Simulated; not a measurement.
# InBAs2: how the settings move a single-point run

How sensitive is a single-point run of InBAs2 to its settings? A reference run comes first, then six runs with altered input. The cell is built on a prototype (ordering on zincblende) and needn't be the phase found in nature.

Program: an electronic-structure code. Level of theory: reference: DFT, PBE, plane waves, PAW. These are calculated values, not measurements.

3 further runs of the same task are left out: 3 that didn't finish.

## 1. The structure to begin with

It takes space group P-4m2 (No. 115, tetragonal). Conventional cell: a = 3.758 Å, b = 3.758 Å, c = 5.760 Å, α = 90.00°, β = 90.00°, γ = 90.00°. B (site symmetry -4m2) has 4 As at 2.19 Å as nearest neighbours. As (site symmetry 2mm) is surrounded by 2 B at 2.19 Å and 2 In at 2.57 Å. In (site symmetry -4m2) has 4 As at 2.57 Å as nearest neighbours.

Coordinates:

```xyz
4
Lattice="3.7579 0.0000 0.0000 0.0000 3.7579 0.0000 0.0000 0.0000 5.7597" Properties=species:S:1:pos:R:3 pbc="T T T"
B     0.0000    0.0000    0.0000
As    0.0000    1.8789    1.1196
In    1.8789    1.8789    2.8799
As    1.8789    0.0000    4.6402
```

## 2. Baseline

input.yaml

```yaml
crystal:
  lattice:
    - [3.7578725943, 0.0, 0.0]
    - [0.0, 3.7578725943, 0.0]
    - [0.0, 0.0, 5.7597366685]
  atoms:
    - { symbol: B, position: [0.0, 0.0, 0.0] }
    - { symbol: As, position: [0.0, 0.5, 0.1943776313] }
    - { symbol: In, position: [0.5, 0.5, 0.5] }
    - { symbol: As, position: [0.5, 0.0, 0.8056223687] }
kpoints:
  mp_grid: { grid: [6, 6, 4] }
hamiltonian:
  xc: pbe
scf:
  occupations: { method: fermi_dirac, width: 0.02 }
  n_extra_bands: 5
output:
  forces: true
  stress: true
  eigenvalues: true
```

Command:

```console
$ dft run input.yaml --threads 4 --pin off --max-ram 3686MiB --backend cpu --events-out ev --progress --plain --runs-dir out
```

The program printed (excerpt; [...] marks lines left out):

```text
Warning: RAYON_NUM_THREADS=4 ignored (pool sized by the plan → 4); use --threads N
scf.n_extra_bands = 5 over 23 filled bands (N_el = 46.0): the run solves 28 bands
[...]
Pseudopotentials: kind: paw
Pseudopotential: B, paw, valence charge 3, recommended cutoff 420 eV (normal), B.paw
Pseudopotential: As, paw, valence charge 15, recommended cutoff 420 eV (normal), As.paw
Pseudopotential: In, paw, valence charge 13, recommended cutoff 420 eV (normal), In.paw
Functional definition: PBE
[...]
Crystal: 4 atoms, lattice volume = 81.337 Å³
Basis set: ecut = 420 eV, 1563 PW (Γ), exchange–correlation on 54×54×80 points (8 copies of the dense FFT grid, shifted against one another)
Bands: 28, of which v1, the nominal top of the filled ones, is band 23 counted from 1 (22 counted from 0)
Symmetry: 8 space group operations
Space group: P-4m2 (ITA 115), of the structure as read, at distance tolerance 4.3e-5 Å
k-points: 30 of 144 (time reversal used)
[...]
SCF iter   1: F=—  HF=-15465.235637 eV  |F-HF|=—  |Δ(HF+E_count)|=         —  Δρ=3.11e-3  dr2=1.79e-2  ethr=1.77e-3  ⟨swp⟩=6.2  Hψ=3641  notcnv=0
[...]
SCF iter   6: F=-15465.231096 eV  HF=-15465.231096 eV  |F-HF|=8.50e-9  |Δ(HF+E_count)|=   2.49e-7  Δρ=4.55e-6  dr2=1.18e-8  ethr=2.17e-10  ⟨swp⟩=7.5  Hψ=3517  notcnv=0
[...]
SCF converged after 6 iterations
Free energy (F): -15465.231096 eV
[...]
E sigma→0 (E₀):  -15465.230702 eV
Entropy (-TS):   -0.000788 eV (-0.197 meV/atom)
Fermi energy:    9.822088 eV
[...]
--- Forces (eV/Å), atoms counted from 1 ---
  atom   1  B     -0.00000000     0.00000000     0.00000000
  atom   2  As     0.00000000     0.00000000    -0.22494881
  atom   3  In    -0.00000000     0.00000000     0.00000000
  atom   4  As     0.00000000     0.00000000     0.22494881
[...]
--- Stress (GPa, compression-positive) ---
        1.925207       0.000000      -0.000000
        0.000000       1.925207       0.000000
       -0.000000       0.000000       2.462668
  P = ⅓ Tr σ = 2.1044 GPa (21.044 kbar)
--- Band table (eV; the first three rows and the last of 30) ---
[...]
```

It took 1.3 s on 4 threads of Arm Neoverse V2, shared host; peak memory 0.37 GiB.

## 3. A run with other settings

Edit input.yaml of step 2 so:

```diff
@@ -15,3 +15,3 @@
 scf:
-  occupations: { method: fermi_dirac, width: 0.02 }
+  occupations: { method: fixed }
   n_extra_bands: 5
```

Command:

```console
$ dft run input.yaml --threads 4 --pin off --max-ram 3686MiB --backend cpu --events-out ev --progress --plain --runs-dir out
```

The program printed (excerpt; [...] marks lines left out):

```text
Warning: RAYON_NUM_THREADS=4 ignored (pool sized by the plan → 4); use --threads N
scf.n_extra_bands = 5 over 23 filled bands (N_el = 46.0): the run solves 28 bands
[...]
Pseudopotentials: kind: paw
Pseudopotential: B, paw, valence charge 3, recommended cutoff 420 eV (normal), B.paw
Pseudopotential: As, paw, valence charge 15, recommended cutoff 420 eV (normal), As.paw
Pseudopotential: In, paw, valence charge 13, recommended cutoff 420 eV (normal), In.paw
Functional definition: PBE
[...]
Crystal: 4 atoms, lattice volume = 81.337 Å³
Basis set: ecut = 420 eV, 1563 PW (Γ), exchange–correlation on 54×54×80 points (8 copies of the dense FFT grid, shifted against one another)
Bands: 28, of which v1, the nominal top of the filled ones, is band 23 counted from 1 (22 counted from 0)
Symmetry: 8 space group operations
Space group: P-4m2 (ITA 115), of the structure as read, at distance tolerance 4.3e-5 Å
k-points: 30 of 144 (time reversal used)
[...]
SCF iter   1: F=—  HF=-15465.234653 eV  |F-HF|=—  |Δ(HF+E_count)|=         —  Δρ=3.30e-3  dr2=1.98e-2  ethr=1.77e-3  ⟨swp⟩=5.0  Hψ=3112  notcnv=0  defer=87
[...]
SCF iter   7: F=-15465.229349 eV  HF=-15465.229349 eV  |F-HF|=1.33e-8  |Δ(HF+E_count)|=   3.26e-7  Δρ=3.18e-6  dr2=8.85e-9  ethr=2.17e-10  ⟨swp⟩=9.8  Hψ=3986  notcnv=0
WARN: a fill by count may have filled part of one level: at k-index 0 the highest filled band, 9.896323 eV, and the lowest empty band, 9.896323 eV, stand 7.105e-15 eV apart, within the solve's uncertainty, 3.162e-4 eV. If they are one level, whatever splits it, however little, can move [...]
SCF converged after 7 iterations
Free energy (F): -15465.229349 eV
[...]
E sigma→0 (E₀):  -15465.229349 eV
Fermi energy:    9.896323 eV
[...]
--- Forces (eV/Å), atoms counted from 1 ---
  atom   1  B     -0.00000000     0.00000000     0.00000000
  atom   2  As     0.00000000     0.00000000    -0.21088393
  atom   3  In    -0.00000000     0.00000000     0.00000000
  atom   4  As     0.00000000     0.00000000     0.21088393
[...]
--- Stress (GPa, compression-positive) ---
        1.901972       0.000000      -0.000000
        0.000000       1.901972       0.000000
       -0.000000       0.000000       2.333847
  P = ⅓ Tr σ = 2.0459 GPa (20.459 kbar)
--- Band table (eV; the first three rows and the last of 30) ---
[...]
```

It took 1.6 s on 4 threads of Arm Neoverse V2, shared host; peak memory 0.38 GiB.

## 4. Can this result be trusted?

The program finished normally, with warnings (band overlap at count, metallic iterate, unresolved pair at count). Its log warns: «a fill by count may have filled part of one level: at k-index 0 the highest filled band, 9.896323 eV, and the lowest empty band, 9.896323 eV, stand 7.105e-15 eV apart ...»

Look at the input: scf.occupations.method is fixed; scf.occupations.width is missing. The risk: fixed occupations where they can't hold. It still converged here, which does not make the setting sound.

The way back: set scf.occupations.method to fermi_dirac and scf.occupations.width to 0.02.

Changing the smearing hardly moves the energy: +0.3 meV/atom. Cost: 7 SCF cycles against 6.

## 5. Changing settings: occupations.method methfessel_paxton, occupations.width 0.05

Edit input.yaml of step 2 so:

```diff
@@ -15,3 +15,3 @@
 scf:
-  occupations: { method: fermi_dirac, width: 0.02 }
+  occupations: { method: methfessel_paxton, width: 0.05 }
   n_extra_bands: 5
```

Command:

```console
$ dft run input.yaml --threads 4 --pin off --max-ram 3686MiB --backend cpu --events-out ev --progress --plain --runs-dir out
```

The program printed (excerpt; [...] marks lines left out):

```text
Warning: RAYON_NUM_THREADS=4 ignored (pool sized by the plan → 4); use --threads N
scf.n_extra_bands = 5 over 23 filled bands (N_el = 46.0): the run solves 28 bands
[...]
Pseudopotentials: kind: paw
Pseudopotential: B, paw, valence charge 3, recommended cutoff 420 eV (normal), B.paw
Pseudopotential: As, paw, valence charge 15, recommended cutoff 420 eV (normal), As.paw
Pseudopotential: In, paw, valence charge 13, recommended cutoff 420 eV (normal), In.paw
Functional definition: PBE
[...]
Crystal: 4 atoms, lattice volume = 81.337 Å³
Basis set: ecut = 420 eV, 1563 PW (Γ), exchange–correlation on 54×54×80 points (8 copies of the dense FFT grid, shifted against one another)
Bands: 28, of which v1, the nominal top of the filled ones, is band 23 counted from 1 (22 counted from 0)
Symmetry: 8 space group operations
Space group: P-4m2 (ITA 115), of the structure as read, at distance tolerance 4.3e-5 Å
[...]
SCF converged after 6 iterations
Stability not checked: this state was not tested for a lower state beside it, because cold or Methfessel-Paxton smearing, or corrected tetrahedra, fill the levels in a way that the test cannot read (fill_not_monotonic; see scf.lower_state_search)
Free energy (F): -15465.230661 eV
[...]
E sigma→0 (E₀):  -15465.230636 eV
Entropy (-TS):   -0.000101 eV (-0.025 meV/atom)
Fermi energy:    9.813692 eV
[...]
--- Forces (eV/Å), atoms counted from 1 ---
  atom   1  B     -0.00000000     0.00000000     0.00000000
  atom   2  As     0.00000000     0.00000000    -0.22382134
  atom   3  In    -0.00000000     0.00000000     0.00000000
  atom   4  As     0.00000000     0.00000000     0.22382134
[...]
--- Stress (GPa, compression-positive) ---
        1.924764       0.000000      -0.000000
        0.000000       1.924764       0.000000
       -0.000000       0.000000       2.444903
  P = ⅓ Tr σ = 2.0981 GPa (20.981 kbar)
--- Band table (eV; the first three rows and the last of 30) ---
[...]
```

It took 1.3 s on 4 threads of Arm Neoverse V2, shared host; peak memory 0.37 GiB.

Changing the smearing leaves the energy as it was (0.0 meV/atom).

## 6. Changed: dispersion d3bj

Edit input.yaml of step 2 so:

```diff
@@ -14,2 +14,3 @@
   xc: pbe
+  dispersion: d3bj
 scf:
```

Command:

```console
$ dft run input.yaml --threads 4 --pin off --max-ram 3686MiB --backend cpu --events-out ev --progress --plain --runs-dir out
```

The program printed (excerpt; [...] marks lines left out):

```text
Warning: RAYON_NUM_THREADS=4 ignored (pool sized by the plan → 4); use --threads N
scf.n_extra_bands = 5 over 23 filled bands (N_el = 46.0): the run solves 28 bands
[...]
Pseudopotentials: kind: paw
Pseudopotential: B, paw, valence charge 3, recommended cutoff 420 eV (normal), B.paw
Pseudopotential: As, paw, valence charge 15, recommended cutoff 420 eV (normal), As.paw
Pseudopotential: In, paw, valence charge 13, recommended cutoff 420 eV (normal), In.paw
Functional definition: PBE
[...]
Crystal: 4 atoms, lattice volume = 81.337 Å³
Basis set: ecut = 420 eV, 1563 PW (Γ), exchange–correlation on 54×54×80 points (8 copies of the dense FFT grid, shifted against one another)
Bands: 28, of which v1, the nominal top of the filled ones, is band 23 counted from 1 (22 counted from 0)
Symmetry: 8 space group operations
Space group: P-4m2 (ITA 115), of the structure as read, at distance tolerance 4.3e-5 Å
k-points: 30 of 144 (time reversal used)
[...]
SCF iter   1: F=—  HF=-15466.538386 eV  |F-HF|=—  |Δ(HF+E_count)|=         —  Δρ=3.11e-3  dr2=1.79e-2  ethr=1.77e-3  ⟨swp⟩=6.2  Hψ=3641  notcnv=0
[...]
SCF iter   6: F=-15466.533845 eV  HF=-15466.533845 eV  |F-HF|=8.50e-9  |Δ(HF+E_count)|=   2.49e-7  Δρ=4.55e-6  dr2=1.18e-8  ethr=2.17e-10  ⟨swp⟩=7.5  Hψ=3517  notcnv=0
[...]
SCF converged after 6 iterations
Free energy (F): -15466.533845 eV
[...]
E sigma→0 (E₀):  -15466.533451 eV
Entropy (-TS):   -0.000788 eV (-0.197 meV/atom)
Fermi energy:    9.822088 eV
[...]
--- Forces (eV/Å), atoms counted from 1 ---
  atom   1  B     -0.00000000     0.00000000     0.00000000
  atom   2  As     0.00000000     0.00000000    -0.19694142
  atom   3  In    -0.00000000     0.00000000     0.00000000
  atom   4  As     0.00000000     0.00000000     0.19694142
[...]
--- Stress (GPa, compression-positive) ---
       -0.601999       0.000000      -0.000000
        0.000000      -0.601999       0.000000
       -0.000000       0.000000      -0.098929
  P = ⅓ Tr σ = -0.4343 GPa (-4.343 kbar)
--- Band table (eV; the first three rows and the last of 30) ---
[...]
```

Wall time 1.3 s (4 threads of Arm Neoverse V2, shared host); peak memory 0.37 GiB.

The energy moves by -325.7 meV/atom, nearly all of it the dispersion term itself (-325.7 meV/atom); that offset belongs to the model and is no gain or loss of stability; the pressure goes from 2.1 to -0.4 GPa and the largest force goes from 0.22 to 0.20 eV/Å.

## 7. Variant: ecutrho_ratio 8

Edit input.yaml of step 2 so:

```diff
@@ -17,2 +17,3 @@
   n_extra_bands: 5
+  max_iter: 91
 output:
@@ -21 +22,3 @@
   eigenvalues: true
+basis:
+  ecutrho_ratio: 8
```

Command:

```console
$ dft run input.yaml --threads 4 --pin off --max-ram 3686MiB --backend cpu --events-out ev --progress --plain --runs-dir out
```

The program printed (excerpt; [...] marks lines left out):

```text
Warning: RAYON_NUM_THREADS=4 ignored (pool sized by the plan → 4); use --threads N
scf.n_extra_bands = 5 over 23 filled bands (N_el = 46.0): the run solves 28 bands
[...]
Pseudopotentials: kind: paw
Pseudopotential: B, paw, valence charge 3, recommended cutoff 420 eV (normal), B.paw
Pseudopotential: As, paw, valence charge 15, recommended cutoff 420 eV (normal), As.paw
Pseudopotential: In, paw, valence charge 13, recommended cutoff 420 eV (normal), In.paw
Functional definition: PBE
[...]
Crystal: 4 atoms, lattice volume = 81.337 Å³
Basis set: ecut = 420 eV, 1563 PW (Γ), exchange–correlation on 72×72×120 points (8 copies of the dense FFT grid, shifted against one another)
Bands: 28, of which v1, the nominal top of the filled ones, is band 23 counted from 1 (22 counted from 0)
Symmetry: 8 space group operations
Space group: P-4m2 (ITA 115), of the structure as read, at distance tolerance 4.3e-5 Å
k-points: 30 of 144 (time reversal used)
[...]
SCF iter   1: F=—  HF=-15465.235651 eV  |F-HF|=—  |Δ(HF+E_count)|=         —  Δρ=3.12e-3  dr2=1.79e-2  ethr=1.77e-3  ⟨swp⟩=6.2  Hψ=3640  notcnv=0
[...]
SCF iter   6: F=-15465.231097 eV  HF=-15465.231097 eV  |F-HF|=8.33e-9  |Δ(HF+E_count)|=   2.50e-7  Δρ=4.56e-6  dr2=1.20e-8  ethr=2.17e-10  ⟨swp⟩=7.5  Hψ=3508  notcnv=0
[...]
SCF converged after 6 iterations
Free energy (F): -15465.231097 eV
[...]
E sigma→0 (E₀):  -15465.230703 eV
Entropy (-TS):   -0.000788 eV (-0.197 meV/atom)
Fermi energy:    9.822089 eV
[...]
--- Forces (eV/Å), atoms counted from 1 ---
  atom   1  B     -0.00000000     0.00000000     0.00000000
  atom   2  As     0.00000000     0.00000000    -0.22494958
  atom   3  In    -0.00000000     0.00000000     0.00000000
  atom   4  As     0.00000000     0.00000000     0.22494958
[...]
--- Stress (GPa, compression-positive) ---
        1.925206       0.000000      -0.000000
        0.000000       1.925206       0.000000
       -0.000000       0.000000       2.462668
  P = ⅓ Tr σ = 2.1044 GPa (21.044 kbar)
--- Band table (eV; the first three rows and the last of 30) ---
[...]
```

Run time: 1.5 s. Hardware: 4 threads of Arm Neoverse V2, shared host; peak memory 0.42 GiB.

Changing the numerical grids leaves the energy as it was (0.0 meV/atom).

## 8. Variant: mp_grid.shift [0, 0, 0.5]

Edit input.yaml of step 2 so:

```diff
@@ -11,3 +11,3 @@
 kpoints:
-  mp_grid: { grid: [6, 6, 4] }
+  mp_grid: { grid: [6, 6, 4], shift: [0, 0, 0.5] }
 hamiltonian:
```

Command:

```console
$ dft run input.yaml --threads 4 --pin off --max-ram 3686MiB --backend cpu --events-out ev --progress --plain --runs-dir out
```

The program printed (excerpt; [...] marks lines left out):

```text
Warning: RAYON_NUM_THREADS=4 ignored (pool sized by the plan → 4); use --threads N
scf.n_extra_bands = 5 over 23 filled bands (N_el = 46.0): the run solves 28 bands
[...]
Pseudopotentials: kind: paw
Pseudopotential: B, paw, valence charge 3, recommended cutoff 420 eV (normal), B.paw
Pseudopotential: As, paw, valence charge 15, recommended cutoff 420 eV (normal), As.paw
Pseudopotential: In, paw, valence charge 13, recommended cutoff 420 eV (normal), In.paw
Functional definition: PBE
[...]
Crystal: 4 atoms, lattice volume = 81.337 Å³
Basis set: ecut = 420 eV, 1563 PW (Γ), exchange–correlation on 54×54×80 points (8 copies of the dense FFT grid, shifted against one another)
Bands: 28, of which v1, the nominal top of the filled ones, is band 23 counted from 1 (22 counted from 0)
Symmetry: 8 space group operations
Space group: P-4m2 (ITA 115), of the structure as read, at distance tolerance 4.3e-5 Å
k-points: 20 of 144 (time reversal used)
[...]
SCF iter   1: F=—  HF=-15465.233754 eV  |F-HF|=—  |Δ(HF+E_count)|=         —  Δρ=3.53e-3  dr2=2.28e-2  ethr=1.77e-3  ⟨swp⟩=6.2  Hψ=2423  notcnv=0
[...]
SCF iter   7: F=-15465.228080 eV  HF=-15465.228080 eV  |F-HF|=1.49e-8  |Δ(HF+E_count)|=   3.55e-7  Δρ=3.39e-6  dr2=9.96e-9  ethr=2.17e-10  ⟨swp⟩=7.8  Hψ=2321  notcnv=0
[...]
SCF converged after 7 iterations
Free energy (F): -15465.228080 eV
[...]
E sigma→0 (E₀):  -15465.228078 eV
Entropy (-TS):   -0.000002 eV (-0.001 meV/atom)
Fermi energy:    9.900707 eV
[...]
--- Forces (eV/Å), atoms counted from 1 ---
  atom   1  B     -0.00000000     0.00000000     0.00000000
  atom   2  As     0.00000000     0.00000000    -0.18657262
  atom   3  In    -0.00000000     0.00000000     0.00000000
  atom   4  As     0.00000000     0.00000000     0.18657262
[...]
--- Stress (GPa, compression-positive) ---
        1.820634       0.000000      -0.000000
        0.000000       1.820634       0.000000
       -0.000000       0.000000       2.223726
  P = ⅓ Tr σ = 1.9550 GPa (19.550 kbar)
--- Band table (eV; the first three rows and the last of 20) ---
[...]
```

It took 1.1 s on 4 threads of Arm Neoverse V2, shared host; peak memory 0.35 GiB.

Changing the k-point mesh moves the energy by +0.8 meV/atom, and a gap of 0.39 eV opens on the mesh and the largest force goes from 0.22 to 0.19 eV/Å. The energy is not variational in the mesh, so the sign tells nothing. A gap read on a mesh depends on which points the mesh holds, and a coarse mesh shifts the density too.

## 9. Variant: symmetry.detect false

Edit input.yaml of step 2 so:

```diff
@@ -10,2 +10,3 @@
     - { symbol: As, position: [0.5, 0.0, 0.8056223687] }
+  symmetry: { detect: false }
 kpoints:
```

Command:

```console
$ dft run input.yaml --threads 4 --pin off --max-ram 3686MiB --backend cpu --events-out ev --progress --plain --runs-dir out
```

The program printed (excerpt; [...] marks lines left out):

```text
Warning: RAYON_NUM_THREADS=4 ignored (pool sized by the plan → 4); use --threads N
scf.n_extra_bands = 5 over 23 filled bands (N_el = 46.0): the run solves 28 bands
[...]
Pseudopotentials: kind: paw
Pseudopotential: B, paw, valence charge 3, recommended cutoff 420 eV (normal), B.paw
Pseudopotential: As, paw, valence charge 15, recommended cutoff 420 eV (normal), As.paw
Pseudopotential: In, paw, valence charge 13, recommended cutoff 420 eV (normal), In.paw
Functional definition: PBE
[...]
Crystal: 4 atoms, lattice volume = 81.337 Å³
Basis set: ecut = 420 eV, 1563 PW (Γ), exchange–correlation on 54×54×80 points (8 copies of the dense FFT grid, shifted against one another)
Bands: 28, of which v1, the nominal top of the filled ones, is band 23 counted from 1 (22 counted from 0)
Symmetry: 1 space group operations
k-points: 76 of 144 (time reversal used)
[...]
SCF iter   1: F=—  HF=-15465.235771 eV  |F-HF|=—  |Δ(HF+E_count)|=         —  Δρ=3.12e-3  dr2=1.79e-2  ethr=1.77e-3  ⟨swp⟩=6.3  Hψ=9262  notcnv=0
[...]
SCF iter   6: F=-15465.231096 eV  HF=-15465.231096 eV  |F-HF|=7.67e-9  |Δ(HF+E_count)|=   2.66e-7  Δρ=4.66e-6  dr2=1.24e-8  ethr=2.17e-10  ⟨swp⟩=7.7  Hψ=8964  notcnv=0
[...]
SCF converged after 6 iterations
Free energy (F): -15465.231096 eV
[...]
E sigma→0 (E₀):  -15465.230702 eV
Entropy (-TS):   -0.000788 eV (-0.197 meV/atom)
Fermi energy:    9.822089 eV
[...]
--- Forces (eV/Å), atoms counted from 1 ---
  atom   1  B      0.00000002    -0.00000003    -0.00000012
  atom   2  As    -0.00000008     0.00000002    -0.22494931
  atom   3  In     0.00000001     0.00000010    -0.00000002
  atom   4  As    -0.00000002    -0.00000008     0.22494933
[...]
--- Stress (GPa, compression-positive) ---
        1.925209       0.000000       0.000000
        0.000000       1.925209       0.000001
        0.000000       0.000001       2.462672
  P = ⅓ Tr σ = 2.1044 GPa (21.044 kbar)
--- Band table (eV; the first three rows and the last of 76) ---
[...]
```

Wall time 2.9 s (4 threads of Arm Neoverse V2, shared host); peak memory 0.44 GiB.

Energy and cycle count are those of the reference, so the change (use of symmetry) left the result and the number of cycles as they were. Cost: 2.9 s against 1.3 s.

## 10. All runs together

```csv
run,ending,energy change,pressure (GPa),gap (eV),force (eV/Å),cycles,time
reference,converged,0,2.1,0.00,0.22,6,1.3 s
"1: occupations.method fixed, width left out",converged,+0.3 meV/atom (σ→0),2.0,0.00,0.21,7,1.6 s
"2: occupations.method methfessel_paxton, occupations.width 0.05",converged,0.0 meV/atom (σ→0),2.1,0.00,0.22,6,1.3 s
3: dispersion d3bj,converged,-325.7 meV/atom (offset of the dispersion model),-0.4,0.00,0.20,6,1.3 s
4: ecutrho_ratio 8,converged,0.0 meV/atom,2.1,0.00,0.22,6,1.5 s
"5: mp_grid.shift [0, 0, 0.5]",converged,+0.8 meV/atom,2.0,0.39,0.19,7,1.1 s
6: symmetry.detect false,converged,0.0 meV/atom,2.1,0.00,0.22,6,2.9 s
```

Residual by cycle in the longest SCF loop of each run; runs are numbered as in the table. The quantity is the density residual dr2, in eV.

```csv
cycle,reference,run 1,run 2,run 3,run 4,run 5,run 6
1,0.0179,0.0198,0.018,0.0179,0.0179,0.0228,0.0179
2,0.0118,0.00145,0.00119,0.0118,0.0117,0.00167,0.012
3,2.1e-4,1.9e-4,9.3e-5,2.1e-4,2.1e-4,2.2e-4,2.1e-4
4,7.9e-6,1.9e-5,5.5e-6,7.9e-6,7.8e-6,2.3e-5,8.3e-6
5,2.8e-7,2.1e-6,7.7e-7,2.8e-7,2.8e-7,2.4e-6,2.9e-7
6,1.2e-8,2.4e-7,3.9e-8,1.2e-8,1.2e-8,2.5e-7,1.2e-8
7,-,8.8e-9,-,-,-,1.0e-8,-
```

Run 1 forced a fixed filling on bands that overlap, as the log warns, so it is not on the ground state. Of the variants the dearest is «symmetry.detect false» (2.9 s), the cheapest «mp_grid.shift [0, 0, 0.5]» (1.1 s), on a shared host.
